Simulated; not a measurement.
**HfB2: from a guess to a relaxed structure**

Where does this trial cell of HfB2 go when cell and atoms are let free?

Computed with an electronic-structure code (DFT PBE, scalar-relativistic, plane waves, PAW, unless a step's input says otherwise).

### 1 Starting point

Symmetry: P-6m2, No. 187, hexagonal system. Conventional cell: a = 4.269 Å, b = 4.269 Å, c = 5.368 Å, α = 90.00°, β = 90.00°, γ = 120.00°. Hf (site symmetry 3m) has 3 B at 1.80 Å in its first shell of neighbours. B (site symmetry -6m2) has 3 B at 1.48 Å in its first shell of neighbours. Around B (site symmetry mm2) lie 3 B at 1.48 to 1.70 Å and 2 Hf at 1.80 Å.

Structure file:

```cif
data_structure
_symmetry_space_group_name_H-M 'P 1'
_symmetry_Int_Tables_number 1
_cell_length_a 4.2693
_cell_length_b 4.2693
_cell_length_c 5.3676
_cell_angle_alpha 90.000
_cell_angle_beta 90.000
_cell_angle_gamma 120.000
_cell_volume 84.73
loop_
_atom_site_label
_atom_site_type_symbol
_atom_site_fract_x
_atom_site_fract_y
_atom_site_fract_z
_atom_site_occupancy
Hf1 Hf 0.00000 0.00000 0.78051 1
Hf2 Hf 0.00000 0.00000 0.21949 1
B1 B 0.66667 0.33333 0.50000 1
B2 B 0.86736 0.13264 0.50000 1
B3 B 0.86736 0.73472 0.50000 1
B4 B 0.26528 0.13264 0.50000 1
```

The cell is invented: random cell by space group and Wyckoff sites (P-6m2, No. 187). Lengths come from tabulated atomic sizes and are only a guess.

### 2 Probe: one point on a coarse mesh

input.yaml reads:

```yaml
crystal:
  lattice:
    - [4.26929116, 0.0, 0.0]
    - [-2.13464558, 3.6973146, 0.0]
    - [0.0, 0.0, 5.36761575]
  atoms:
    - { symbol: Hf, position: [0.0, 0.0, 0.78050787] }
    - { symbol: Hf, position: [0.0, 0.0, 0.21949213] }
    - { symbol: B, position: [0.66666667, 0.33333333, 0.5] }
    - { symbol: B, position: [0.86735785, 0.13264215, 0.5] }
    - { symbol: B, position: [0.86735785, 0.73471571, 0.5] }
    - { symbol: B, position: [0.26528429, 0.13264215, 0.5] }
basis:
  ecutwfc: 420
kpoints:
  mp_grid: { grid: [6, 6, 4] }
hamiltonian:
  xc: pbe
scf:
  occupations: { method: gaussian, width: 0.1 }
  lower_state_search: "off"
output:
  forces: true
  stress: true
  eigenvalues: true
```

On the command line:

```bash
$ dft run input.yaml --threads 1 --pin off --max-ram 2560MiB --backend cpu --events-out ev --progress --plain --runs-dir out
```

What it wrote (excerpt; [...] marks lines left out):

```text
Warning: RAYON_NUM_THREADS=1 ignored (pool sized by the plan → 1); use --threads N
[...]
Pseudopotentials: kind: paw
Pseudopotential: Hf, paw, valence charge 26, recommended cutoff 420 eV (normal), Hf.paw
Pseudopotential: B, paw, valence charge 3, recommended cutoff 420 eV (normal), B.paw
Functional definition: PBE
[...]
Crystal: 6 atoms, lattice volume = 84.727 Å³
Basis set: ecut = 420 eV, 1655 PW (Γ), exchange–correlation on 60×60×72 points (8 copies of the dense FFT grid, shifted against one another)
Bands: 39, of which v1, the nominal top of the filled ones, is band 32 counted from 1 (31 counted from 0)
Symmetry: 12 space group operations
Space group: P-6m2 (ITA 187), of the structure as read, at distance tolerance 4.4e-5 Å
[...]
SCF converged after 8 iterations
Free energy (F): -32048.245472 eV
[...]
E sigma→0 (E₀):  -32048.236133 eV
Entropy (-TS):   -0.018678 eV (-3.113 meV/atom)
Fermi energy:    12.706342 eV
[...]
--- Forces (eV/Å), atoms counted from 1 ---
  atom   1  Hf    -0.00000000     0.00000000    19.05462735
  atom   2  Hf     0.00000000     0.00000000   -19.05462735
  atom   3  B      0.00000000    -0.00000000    -0.00000000
  atom   4  B     -3.92757309     2.26758538     0.00000000
  atom   5  B     -0.00000000    -4.53517076    -0.00000000
  atom   6  B      3.92757309     2.26758538    -0.00000000
[...]
--- Stress (GPa, compression-positive) ---
       40.873703      -0.000000      -0.000000
        0.000000      40.873703       0.000000
       -0.000000       0.000000     158.471328
  P = ⅓ Tr σ = 80.0729 GPa (800.729 kbar)
--- Band table (eV; the first three rows and the last of 21) ---
[...]
```

Run time: 7.8 s. Hardware: 1 thread of Arm Neoverse V1, shared host; peak memory 0.33 GiB.

The probe gives pressure 80.1 GPa, largest force 19.05 eV/Å, gap on this mesh none (metal). A guess like this is first relaxed loosely on the coarse mesh.

[end of part 1 of 3]
